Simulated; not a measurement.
# Ta2AlN3: from a guess to a relaxed structure, part 3 of 3

The task: take a trial cell of Ta2AlN3 to zero force and stress.

DFT PBE, scalar-relativistic, plane waves, PAW. Earlier steps stand in the parts before.

## 6. Relaxation on the finer mesh

The end of the coarse run is made exact in the group found at a tolerance of 0.06 Å and reduced to its primitive cell.

The input, input.yaml:

```yaml
crystal:
  lattice:
    - [-1.5231095927, 1.5231095927, 6.5574240303]
    - [1.5231095927, -1.5231095927, 6.5574240303]
    - [1.5231095927, 1.5231095927, -6.5574240303]
  atoms:
    - { symbol: Ta, position: [0.6738835864, 0.6738835864, 0.0] }
    - { symbol: Ta, position: [0.3261164136, 0.3261164136, 0.0] }
    - { symbol: Al, position: [0.0, 0.0, 0.0] }
    - { symbol: "N", position: [0.8498436806, 0.8498436806, 0.0] }
    - { symbol: "N", position: [0.5, 0.5, 0.0] }
    - { symbol: "N", position: [0.1501563194, 0.1501563194, 0.0] }
basis:
  ecutwfc: 420
kpoints:
  mp_grid: { grid: [18, 18, 18] }
hamiltonian:
  xc: pbe
scf:
  occupations: { method: gaussian, width: 0.1 }
output:
  forces: true
  stress: true
  eigenvalues: true
  write_density: true
  write_potential: true
  elf: true
  volumetric_format: npy
relax:
  adjacent_minimum: "off"
  f_tol: 0.01
  max_steps: 80
  cell: { stress_tol: 0.05 }
```

Run with:

```bash
dft run input.yaml --threads 1 --pin off --max-ram 2560MiB --backend cpu --events-out ev --progress --plain --runs-dir out
```

Standard output:

```text
Warning: RAYON_NUM_THREADS=1 ignored (pool sized by the plan → 1); use --threads N
basis.fft_grid_basis auto: the FFT boxes are laid along the combinations [[1, -1, 0], [0, 1, 0], [1, 0, 1]] of the cell's own vectors, 4.308, 6.902 and 3.046 Å long. The dense box has 30×48×24 points. Along the cell's own vectors, as sized, it would have 48×48×48, 3.20 times as many. Of the 16 symmetry operations that the crystal satisfies within crystal.symmetry.tolerance (time reversal apart; of a slab, those that keep its plane) the dense box along the cell's own vectors carries 16, and the one as laid loses 14 of those. basis.fft_grid_basis: typed keeps the cell's own vectors: state it where this run's energies or levels are differenced outside the engine with another run's, or held beside a run that keeps those vectors. Those combinations have planes normal to reciprocal vector 3, as the cell's own vectors have. Each planar average written beside output.write_density, output.write_potential has a row for each plane of the box: 24. The volumetric files lie along those combinations, not along the cell's own vectors: a cube or XSF file states them, and fields.json those of NumPy files.
Engine: dft, x86_64-unknown-linux-gnu
Pseudopotentials: kind: paw
Pseudopotential: Ta, paw, valence charge 13, recommended cutoff 420 eV (normal), Ta.paw
Pseudopotential: Al, paw, valence charge 3, recommended cutoff 420 eV (normal), Al.paw
Pseudopotential: N, paw, valence charge 5, recommended cutoff 420 eV (normal), N.paw
Functional definition: PBE
  parameter kappa = 0.804
  parameter beta = 0.06672455060314922
  exchange = pbe_x(kappa = kappa, mu = beta*pi^2/3)
  correlation = pbe_c(beta = beta)
Crystal: 6 atoms, lattice volume = 60.849 Å³
Basis set: ecut = 420 eV, 1185 PW (Γ), FFT grids on a1−a2, a2, a1+a3, exchange–correlation on 60×96×48 points (8 copies of the dense FFT grid, shifted against one another)
Bands: 28, of which v1, the nominal top of the filled ones, is band 22 counted from 1 (21 counted from 0)
Symmetry: 16 space group operations
Space group: I4/mmm (ITA 139), of the structure as read, at distance tolerance 3.9e-5 Å
k-points: 480 of 5832
Non-local potential: Ta, projectors of the file, l = 0: 3, l = 1: 2, l = 2: 2, l = 3: 1
Non-local potential: Al, projectors of the file, l = 0: 2, l = 1: 2, l = 2: 1
Non-local potential: N, projectors of the file, l = 0: 2, l = 1: 2, l = 2: 1
PAW form: soft (Blöchl's): semilocal exchange-correlation on the pseudo side does not see the compensation charge
PAW one-centre angular grid: Ta, 590 points (default); XC on 64 Gauss nodes
PAW one-centre angular grid: Al, 110 points (default); XC on 64 Gauss nodes
PAW one-centre angular grid: N, 110 points (default); XC on 64 Gauss nodes
Initial density: superposition of atomic densities (neutral atoms: chi_scale 0, normalization atom), corrected by the library's trained network
Initial wavefunctions: pseudopotential atomic-orbital guess
Functional: x = pbe(κ = 0.804, μ = 0.2195149727645171), c = pbe(β = 0.06672455060314922)
SCF iter   1: F=—  HF=-21559.803783 eV  |F-HF|=—  |Δ(HF+E_count)|=         —  Δρ=4.55e-3  dr2=8.20e-3  ethr=1.77e-3  ⟨swp⟩=5.6  Hψ=60457  notcnv=0
preconditioner: auto → Kerker (q_TF=auto, 2.585 Å⁻¹)  [metal: Δε(μ)=0.001 eV  Ē_g=10.348 eV  σ=0.100 eV  W_gap=0.01  n_scr=20 (ndim 8)  ℏωp=25.2 eV  f_vac=0.000  D(μ)=1.50/eV (n_scr^D=4)]
SCF iter   2: F=—  HF=-21559.803907 eV  |F-HF|=—  |Δ(HF+E_count)|=   1.24e-4  Δρ=2.48e-3  dr2=2.46e-3  ethr=1.86e-5  ⟨swp⟩=2.2  Hψ=23286  notcnv=0
SCF iter   3: F=—  HF=-21559.804380 eV  |F-HF|=—  |Δ(HF+E_count)|=   4.73e-4  Δρ=7.67e-4  dr2=4.44e-4  ethr=5.59e-6  ⟨swp⟩=2.0  Hψ=17287  notcnv=0
SCF iter   4: F=—  HF=-21559.804330 eV  |F-HF|=—  |Δ(HF+E_count)|=   5.01e-5  Δρ=1.86e-4  dr2=6.29e-5  ethr=1.01e-6  ⟨swp⟩=2.0  Hψ=18224  notcnv=0
SCF iter   5: F=—  HF=-21559.804426 eV  |F-HF|=—  |Δ(HF+E_count)|=   9.64e-5  Δρ=5.84e-5  dr2=4.54e-6  ethr=1.43e-7  ⟨swp⟩=2.0  Hψ=17958  notcnv=0
SCF iter   6: F=—  HF=-21559.804426 eV  |F-HF|=—  |Δ(HF+E_count)|=   8.14e-7  Δρ=1.33e-5  dr2=3.23e-7  ethr=1.03e-8  ⟨swp⟩=2.0  Hψ=17540  notcnv=0
SCF iter   7: F=-21559.804425 eV  HF=-21559.804425 eV  |F-HF|=1.30e-8  |Δ(HF+E_count)|=   3.87e-8  Δρ=5.78e-6  dr2=2.07e-8  ethr=2.27e-10  ⟨swp⟩=12.1  Hψ=90783  notcnv=0
the search or the solves at the SCF's close seem to have found levels that the self-consistency loop had missed (the run counts 1). By its estimate they hold under 1e-12 electrons; where the run keeps them, the occupations were computed again with them
SCF 1 converged in 7 iterations: F = -21559.804425 eV  dr2 = 2.07e-8
relax step   1: F+E_penalty+E_count = -21559.80442547 eV  Δ(F+E_penalty+E_count) = +0.000e0 eV  max|allowed force component| = 2.052e-1 eV/Å  Δτ_max = 0.0000 Å  P = +0.024 GPa  Ω = 60.849 Å³  (7 SCF iters, dr2 threshold 1.00e-7 eV, accepted)
Crystal: 6 atoms, lattice volume = 60.899 Å³
Initial density: handed on by an earlier stage of this run
Initial wavefunctions: those handed on with the density
iter 1 solved again at ethr=2.41e-6 eV; its pass at ethr=3.10e-3 eV (dr2=1.06e-3 eV) is discarded
SCF iter   1: F=—  HF=-21559.807315 eV  |F-HF|=—  |Δ(HF+E_count)|=         —  Δρ=1.16e-3  dr2=1.06e-3  ethr=2.41e-6  ⟨swp⟩=2.1  Hψ=75515  notcnv=0
preconditioner: auto → Kerker (q_TF=auto, 2.584 Å⁻¹)  [metal: Δε(μ)=0.003 eV  Ē_g=10.307 eV  σ=0.100 eV  W_gap=0.02  n_scr=20 (ndim 8)  ℏωp=25.2 eV  f_vac=0.000  D(μ)=1.59/eV (n_scr^D=12)]
SCF iter   2: F=—  HF=-21559.807138 eV  |F-HF|=—  |Δ(HF+E_count)|=   1.76e-4  Δρ=6.30e-4  dr2=3.72e-4  ethr=2.41e-6  ⟨swp⟩=1.6  Hψ=15134  notcnv=0
SCF iter   3: F=—  HF=-21559.807138 eV  |F-HF|=—  |Δ(HF+E_count)|=   2.44e-8  Δρ=2.38e-4  dr2=7.97e-5  ethr=8.47e-7  ⟨swp⟩=2.6  Hψ=19990  notcnv=0
SCF iter   4: F=—  HF=-21559.807121 eV  |F-HF|=—  |Δ(HF+E_count)|=   1.71e-5  Δρ=7.03e-5  dr2=8.31e-6  ethr=1.81e-7  ⟨swp⟩=2.0  Hψ=18458  notcnv=0
SCF iter   5: F=—  HF=-21559.807120 eV  |F-HF|=—  |Δ(HF+E_count)|=   1.44e-6  Δρ=3.23e-5  dr2=7.78e-7  ethr=1.89e-8  ⟨swp⟩=2.0  Hψ=18468  notcnv=0
SCF iter   6: F=-21559.807119 eV  HF=-21559.807120 eV  |F-HF|=1.63e-7  |Δ(HF+E_count)|=   1.69e-7  Δρ=1.09e-5  dr2=1.92e-7  ethr=1.36e-9  ⟨swp⟩=10.2  Hψ=93194  notcnv=0
SCF 2 converged in 6 iterations: F = -21559.807119 eV  dr2 = 1.92e-7
relax step   2: F+E_penalty+E_count = -21559.80711948 eV  Δ(F+E_penalty+E_count) = -2.694e-3 eV  max|allowed force component| = 5.533e-2 eV/Å  Δτ_max = 0.0088 Å  P = -0.171 GPa  Ω = 60.899 Å³  energy of the carried Pulay correction = -1.519e-4 eV  (6 SCF iters, dr2 threshold 6.00e-7 eV, accepted)
Crystal: 6 atoms, lattice volume = 60.867 Å³
iter 1 solved again at ethr=2.87e-7 eV; its pass at ethr=3.10e-3 eV (dr2=1.26e-4 eV) is discarded
SCF iter   1: F=—  HF=-21559.807399 eV  |F-HF|=—  |Δ(HF+E_count)|=         —  Δρ=3.90e-4  dr2=1.29e-4  ethr=2.87e-7  ⟨swp⟩=2.6  Hψ=72235  notcnv=0
preconditioner: auto → Kerker (q_TF=auto, 2.585 Å⁻¹)  [metal: Δε(μ)=0.006 eV  Ē_g=10.313 eV  σ=0.100 eV  W_gap=0.04  n_scr=20 (ndim 8)  ℏωp=25.2 eV  f_vac=0.000  D(μ)=1.63/eV (n_scr^D=12)]
SCF iter   2: F=—  HF=-21559.807466 eV  |F-HF|=—  |Δ(HF+E_count)|=   6.77e-5  Δρ=2.18e-4  dr2=3.50e-5  ethr=2.87e-7  ⟨swp⟩=2.2  Hψ=16633  notcnv=0
SCF iter   3: F=—  HF=-21559.807457 eV  |F-HF|=—  |Δ(HF+E_count)|=   9.69e-6  Δρ=7.58e-5  dr2=4.81e-6  ethr=7.94e-8  ⟨swp⟩=2.2  Hψ=18536  notcnv=0
SCF iter   4: F=-21559.807455 eV  HF=-21559.807455 eV  |F-HF|=1.94e-8  |Δ(HF+E_count)|=   1.11e-6  Δρ=1.89e-5  dr2=1.39e-7  ethr=4.35e-10  ⟨swp⟩=7.7  Hψ=95361  notcnv=0
SCF 3 converged in 4 iterations: F = -21559.807455 eV  dr2 = 1.39e-7
relax step   3: F+E_penalty+E_count = -21559.80745538 eV  Δ(F+E_penalty+E_count) = -3.359e-4 eV  max|allowed force component| = 2.087e-2 eV/Å  Δτ_max = 0.0031 Å  P = -0.028 GPa  Ω = 60.867 Å³  energy of the carried Pulay correction = -5.297e-5 eV  (4 SCF iters, dr2 threshold 1.91e-7 eV, accepted)
Crystal: 6 atoms, lattice volume = 60.840 Å³
iter 1 solved again at ethr=4.98e-8 eV; its pass at ethr=3.10e-3 eV (dr2=2.19e-5 eV) is discarded
SCF iter   1: F=—  HF=-21559.807506 eV  |F-HF|=—  |Δ(HF+E_count)|=         —  Δρ=2.33e-4  dr2=2.49e-5  ethr=4.98e-8  ⟨swp⟩=2.1  Hψ=74410  notcnv=0
preconditioner: auto → Kerker (q_TF=auto, 2.585 Å⁻¹)  [metal: Δε(μ)=0.004 eV  Ē_g=10.312 eV  σ=0.100 eV  W_gap=0.02  n_scr=20 (ndim 8)  ℏωp=25.2 eV  f_vac=0.000  D(μ)=1.63/eV (n_scr^D=12)]
SCF iter   2: F=—  HF=-21559.807592 eV  |F-HF|=—  |Δ(HF+E_count)|=   8.65e-5  Δρ=1.29e-4  dr2=8.97e-6  ethr=4.98e-8  ⟨swp⟩=2.1  Hψ=18820  notcnv=0
SCF iter   3: F=—  HF=-21559.807589 eV  |F-HF|=—  |Δ(HF+E_count)|=   3.18e-6  Δρ=2.42e-5  dr2=4.84e-7  ethr=2.04e-8  ⟨swp⟩=2.4  Hψ=21358  notcnv=0
SCF iter   4: F=-21559.807589 eV  HF=-21559.807589 eV  |F-HF|=7.61e-8  |Δ(HF+E_count)|=   7.69e-8  Δρ=1.02e-5  dr2=1.04e-7  ethr=5.31e-10  ⟨swp⟩=9.4  Hψ=85837  notcnv=0
SCF 4 converged in 4 iterations: F = -21559.807589 eV  dr2 = 1.04e-7
relax step   4: F+E_penalty+E_count = -21559.80758874 eV  Δ(F+E_penalty+E_count) = -1.334e-4 eV  max|allowed force component| = 1.026e-2 eV/Å  Δτ_max = 0.0011 Å  P = +0.091 GPa  Ω = 60.840 Å³  energy of the carried Pulay correction = +2.858e-5 eV  (4 SCF iters, dr2 threshold 2.34e-7 eV, accepted)
Crystal: 6 atoms, lattice volume = 60.860 Å³
iter 1 solved again at ethr=1.35e-8 eV; its pass at ethr=3.10e-3 eV (dr2=5.95e-6 eV) is discarded
SCF iter   1: F=—  HF=-21559.807445 eV  |F-HF|=—  |Δ(HF+E_count)|=         —  Δρ=7.03e-5  dr2=5.98e-6  ethr=1.35e-8  ⟨swp⟩=2.8  Hψ=73592  notcnv=0
preconditioner: auto → Kerker (q_TF=auto, 2.585 Å⁻¹)  [metal: Δε(μ)=0.004 eV  Ē_g=10.310 eV  σ=0.100 eV  W_gap=0.02  n_scr=20 (ndim 8)  ℏωp=25.2 eV  f_vac=0.000  D(μ)=1.63/eV (n_scr^D=12)]
SCF iter   2: F=—  HF=-21559.807537 eV  |F-HF|=—  |Δ(HF+E_count)|=   9.15e-5  Δρ=3.57e-5  dr2=2.48e-6  ethr=1.35e-8  ⟨swp⟩=2.0  Hψ=19658  notcnv=0
SCF iter   3: F=—  HF=-21559.807536 eV  |F-HF|=—  |Δ(HF+E_count)|=   4.81e-7  Δρ=1.48e-5  dr2=4.27e-7  ethr=5.64e-9  ⟨swp⟩=2.2  Hψ=18087  notcnv=0
SCF iter   4: F=—  HF=-21559.807536 eV  |F-HF|=—  |Δ(HF+E_count)|=   9.89e-8  Δρ=6.06e-6  dr2=5.97e-8  ethr=9.71e-10  ⟨swp⟩=2.0  Hψ=18460  notcnv=0
SCF iter   5: F=-21559.807536 eV  HF=-21559.807536 eV  |F-HF|=2.20e-9  |Δ(HF+E_count)|=   1.28e-8  Δρ=1.86e-6  dr2=3.35e-9  ethr=4.95e-11  ⟨swp⟩=8.0  Hψ=76766  notcnv=0
SCF 5 converged in 5 iterations: F = -21559.807536 eV  dr2 = 3.35e-9
relax step   5: F+E_penalty+E_count = -21559.80753637 eV  Δ(F+E_penalty+E_count) = +5.237e-5 eV  max|allowed force component| = 1.009e-3 eV/Å  Δτ_max = 0.0003 Å  P = -0.014 GPa  Ω = 60.860 Å³  energy of the carried Pulay correction = -3.282e-5 eV  (5 SCF iters, dr2 threshold 2.18e-8 eV, accepted)
Initial wavefunctions: pseudopotential atomic-orbital guess (no wavefunctions were taken with the density)
iter 1 solved again at ethr=1.82e-8 eV; its pass at ethr=3.10e-3 eV (dr2=8.01e-6 eV) is discarded
SCF iter   1: F=—  HF=-21559.807441 eV  |F-HF|=—  |Δ(HF+E_count)|=         —  Δρ=7.58e-5  dr2=1.21e-7  ethr=1.82e-8  ⟨swp⟩=3.4  Hψ=101055  notcnv=0
SCF iter   2: F=—  HF=-21559.807540 eV  |F-HF|=—  |Δ(HF+E_count)|=   9.97e-5  Δρ=3.87e-5  dr2=2.78e-8  ethr=2.76e-10  ⟨swp⟩=2.6  Hψ=24617  notcnv=0
SCF iter   3: F=—  HF=-21559.807542 eV  |F-HF|=—  |Δ(HF+E_count)|=   2.15e-6  Δρ=1.35e-5  dr2=4.24e-9  ethr=6.31e-11  ⟨swp⟩=1.8  Hψ=15093  notcnv=0
SCF iter   4: F=—  HF=-21559.807543 eV  |F-HF|=—  |Δ(HF+E_count)|=   2.95e-7  Δρ=9.79e-7  dr2=4.29e-10  ethr=9.63e-12  ⟨swp⟩=2.2  Hψ=18450  notcnv=0
SCF iter   5: F=—  HF=-21559.807543 eV  |F-HF|=—  |Δ(HF+E_count)|=  3.75e-10  Δρ=3.49e-7  dr2=6.21e-11  ethr=1.00e-12  ⟨swp⟩=2.0  Hψ=18804  notcnv=0
SCF iter   6: F=-21559.807543 eV  HF=-21559.807543 eV  |F-HF|=7.28e-12  |Δ(HF+E_count)|=  3.64e-12  Δρ=6.81e-8  dr2=2.01e-12  ethr=1.00e-12  ⟨swp⟩=5.7  Hψ=56358  notcnv=0
SCF 6 converged in 6 iterations: F = -21559.807543 eV  dr2 = 2.01e-12
relax step   6: F+E_penalty+E_count = -21559.80754268 eV  Δ(F+E_penalty+E_count) = -6.304e-6 eV  max|allowed force component| = 1.048e-3 eV/Å  Δτ_max = 0.0000 Å  P = -0.015 GPa  Ω = 60.860 Å³  stress off target by 1.66e-2 GPa  SCF on the basis re-selected at this cell (its energy is not comparable with the rows above)  (6 SCF iters)
basis re-selected at this cell: Δ(F+E_penalty+E_count) = -6.304e-6 eV, ΔP = -0.001 GPa vs the last step (what re-selecting the basis moved, of the pressure what is left beyond the Pulay correction that the steps carried, after the strain that the cell walked since its last selection, with what the two solves' SCF thresholds leave and, on support functions, any second-order correction that the steps lacked; it is no measure of the basis error at this ecutwfc). This SCF's stress stands 1.66e-2 GPa from its target on what of the cell is left free (relax.cell.stress_tol is 5.00e-2 GPa) and its largest allowed force component is 1.05e-3 eV/Å (relax.f_tol is 1.00e-2 eV/Å): within both
SCF converged after 6 iterations
Free energy (F): -21559.807543 eV
Harris-Foulkes:  -21559.807543 eV  (|F-HF|=7.28e-12)
Internal energy: -21559.799412 eV  (E = F + TS)
E sigma→0 (E₀):  -21559.803478 eV
Entropy (-TS):   -0.008130 eV (-1.355 meV/atom)
Fermi energy:    18.360827 eV
--- Per-component energies (eV) ---
  E_band       = -108.791386
  E_kinetic    = 1160.646285
  E_local      = -1914.007005  (includes V_loc(G=0)·N_el)
  E_nonlocal   = 173.990076
  E_hartree    = 716.224693
  E_xc         = -662.405192
  E_vxc        = -673.808679  (∫ρ·V_xc dr)
  E_paw        = -17643.060207  (= ΣΔE_a)
  E_vpaw       = -288.062042  (= ΣTr[D̂ρ^β])
  E_aug_tail   = 0.000603  (compensation charges beyond the density's cutoff)
  E_ewald      = -3391.188665
  E_smearing   = -0.008130  (= −TS)
  E_closure    = 0.000000  (closes the sum)
  Σ components = -21559.807543   (vs F -21559.807543, Δ=0.00e0)
--- Forces (eV/Å), atoms counted from 1 ---
  atom   1  Ta     0.00000000    -0.00000000    -0.00104824
  atom   2  Ta     0.00000000     0.00000000     0.00104824
  atom   3  Al    -0.00000000    -0.00000000    -0.00000000
  atom   4  N      0.00000000     0.00000000    -0.00066872
  atom   5  N      0.00000000    -0.00000000     0.00000000
  atom   6  N      0.00000000     0.00000000     0.00066872
  max |Σ_I F_I| component: 6.72e-18 eV/Å
--- Stress (GPa, compression-positive) ---
       -0.013938       0.000000       0.000000
        0.000000      -0.013938       0.000000
        0.000000       0.000000      -0.016598
  P = ⅓ Tr σ = -0.0148 GPa (-0.148 kbar)
--- Band table (eV; the first three rows and the last of 480) ---
  k-point 0: bands = ["-50.6368", "-50.5599", "-17.4615", "-17.1440", "-17.1440", "-16.9420", "-16.8913", "-16.8913", "-0.1279", "0.9909", "2.6272", "10.0160", "11.1740", "13.5544", "13.5544", "13.5674", "14.5977", "14.5977", "15.6596", "15.6803", "15.8006", "15.8006", "17.6579", "17.6579", "19.3947", "19.4901", "20.4740", "20.8762"]
  k-point 1: bands = ["-50.6341", "-50.5595", "-17.4586", "-17.1755", "-17.1602", "-16.9217", "-16.9112", "-16.9030", "-0.0313", "1.0714", "2.6786", "10.0509", "10.9719", "13.2760", "13.3102", "13.4896", "14.0755", "14.9853", "15.3612", "15.5272", "15.6240", "16.2488", "17.5630", "17.7979", "19.5073", "19.7884", "20.8515", "21.2918"]
  k-point 2: bands = ["-50.6264", "-50.5584", "-17.4527", "-17.2399", "-17.2065", "-16.9639", "-16.9364", "-16.8885", "0.2389", "1.2906", "2.8191", "10.1498", "10.5357", "12.7379", "12.9544", "12.9739", "13.0270", "14.8725", "15.2316", "15.3716", "15.6160", "17.1728", "17.4313", "18.3636", "19.5717", "20.1774", "21.8932", "21.9231"]
  k-point 479: bands = ["-50.6367", "-50.5599", "-17.4543", "-17.1443", "-17.1443", "-16.9504", "-16.8910", "-16.8910", "0.4394", "0.4550", "2.3949", "10.8604", "11.9002", "13.3044", "13.5311", "13.8383", "13.8383", "14.2263", "14.2263", "15.5217", "15.5217", "15.7732", "18.4098", "18.4098", "19.4042", "20.7641", "20.8352", "20.8607"]
--- Relaxed structure (5 steps of the walk, 5 accepted, 1 SCFs on fresh bases) ---
  F+E_penalty+E_count = -21559.80754268 eV   max|allowed force component| = 1.048e-3 eV/Å   (the final SCF, on the basis selected at the relaxed cell)
  cell:  # Å, volume = 60.8601 Å³
    - [-1.5215012423713237, 1.5215012423713237, 6.57245734292466]
    - [1.5215012423713237, -1.5215012423713237, 6.57245734292466]
    - [1.5215012423713237, 1.5215012423713237, -6.57245734292466]
  atoms:
    - { symbol: Ta, position: [0.6740286286824485, 0.6740286286824485, -1.1742225129166654e-34] }
    - { symbol: Ta, position: [0.3259713713175512, 0.3259713713175512, -4.3629439384708755e-35] }
    - { symbol: Al, position: [-1.2400473503113176e-20, -1.24004735031132e-20, -8.890821111215992e-36] }
    - { symbol: N, position: [0.8508218751317675, 0.8508218751317675, -1.604360549445015e-34] }
    - { symbol: N, position: [0.49999999999999994, 0.49999999999999994, -1.5720917742242558e-34] }
    - { symbol: N, position: [0.14917812486823243, 0.14917812486823243, -1.9385146966663115e-35] }
```

It took 14 min on 1 thread of Intel Xeon at 2.50GHz (Skylake/Cascade Lake), shared host; peak memory 0.88 GiB.

Step by step:

```
step  energy from step 1 (eV/cell)  largest force component (eV/Å)  pressure (GPa)  volume (Å³)
   1                        0.0000                          0.2052            0.02        60.85
   2                       -0.0027                          0.0553           -0.17        60.90
   3                       -0.0030                          0.0209           -0.03        60.87
   4                       -0.0032                          0.0103            0.09        60.84
   5                       -0.0031                          0.0010           -0.01        60.86
   6                       -0.0031                          0.0010           -0.01        60.86
```

Step 1 is the start. Step 6 repeats the geometry before it on a plane-wave basis chosen anew for that cell, so its energy need not be comparable with the rows above.

Lengths and angles in the start's conventional setting:

|  | before | after | change |
| --- | --- | --- | --- |
| a (Å) | 3.046 | 3.043 | -0.1 % |
| b (Å) | 3.046 | 3.043 | -0.1 % |
| c (Å) | 13.115 | 13.145 | +0.2 % |
| volume (Å³/atom) | 10.14 | 10.14 | 0.0 % |
| shortest distance (Å) | 1.969 | 1.961 | -0.4 % |
| space group (0.01 Å) | I4/mmm | I4/mmm | same |

Forces and stress were held to the start's 16 operations: a distortion of lower symmetry was not tested.

Axes a, b and c in the maps are those of this run's conventional cell (a, b, c = 3.043, 3.043, 13.145 Å).

Density in a lattice plane of the grid's cell (edges 3.04 and 13.14 Å, at 0.000 of the third edge), which holds Ta and Al and N.

Values in e/Å³, 12 rows by 6 columns:
```
0.80 0.47 0.18 0.11 0.18 0.47
3.35 1.91 0.45 0.24 0.45 1.91
0.58 0.41 0.27 0.24 0.27 0.41
3.46 3.91 0.60 0.24 0.60 3.90
0.51 0.33 0.16 0.11 0.16 0.33
3.49 2.21 0.42 0.17 0.42 2.21
0.51 0.33 0.16 0.11 0.16 0.33
3.46 3.90 0.60 0.24 0.60 3.91
0.58 0.41 0.27 0.24 0.27 0.41
3.35 1.91 0.45 0.24 0.45 1.91
0.80 0.47 0.18 0.11 0.18 0.47
0.05 0.08 0.18 0.17 0.18 0.08
```
Columns run along the first of these edges and rows up along the second, over one cell in 6 and 12 even steps from the bottom left corner. Atoms in the plane (fractional): Ta at (0.00, 0.67), Ta at (0.00, 0.33), Al at (0.00, 0.00), N at (0.00, 0.85), N at (0.00, 0.50), N at (0.00, 0.15).

ELF in the same plane.

Ten even steps from ' ' (0.01) to '@' (0.85):
```
--::......::
@@@@--..--@@
  %%**::**%%
%%##==::==##
....==++==..
==%%::::::%%
==%%::::::%%
::..........
@@%%==..==%%
  %%##..##%%
@@%%==..==%%
::..........
==%%::::::%%
==%%::::::%%
....==++==..
%%##==::==##
  %%**::**%%
@@@@--..--@@
--::......::
    ::..::  
```
Columns run along the first of these edges and rows up along the second, over one cell in 6 and 20 even steps from the bottom left corner. Atoms in the plane (fractional): Ta at (0.00, 0.67), Ta at (0.00, 0.33), Al at (0.00, 0.00), N at (0.00, 0.85), N at (0.00, 0.50), N at (0.00, 0.15).

Both are smooth fields of the valence electrons: close to the nuclei they are not physical.

Outside the cores ELF peaks at 0.85 on the N–Al line, 0.8 Å from N; 0.84 in the shell around N, 0.7 Å from N; 0.46 between the atoms, 1.8 Å from Ta.

## 7. Results

The summary covers parts 1 to 3. Changes of volume or cell count from the first structure of part 1.

| quantity | value |
| --- | --- |
| symmetry at the end (tolerance 0.05 Å) | space group I4/mmm (No. 139) |
| conventional cell | a = 3.043 Å, b = 3.043 Å, c = 13.145 Å, α = 90.00°, β = 90.00°, γ = 90.00° |
| volume | 10.14 Å³/atom |
| energy over the elements (uncorrected; H, N, O, F and Cl as molecules) | -0.96 eV/atom |
| gap on the mesh | none (metal) |

In words: The space group I4/mmm (No. 139) is kept, and the volume per atom shrinks by 23.9 % from the first guess. A negative formation energy is needed for stability but isn't enough; other structures and compounds were not set against it here. No finished test with a distortion of lower symmetry is shown, so the end may be a saddle point. Spin-orbit coupling is left out for Ta. Other magnetic orders were not searched.
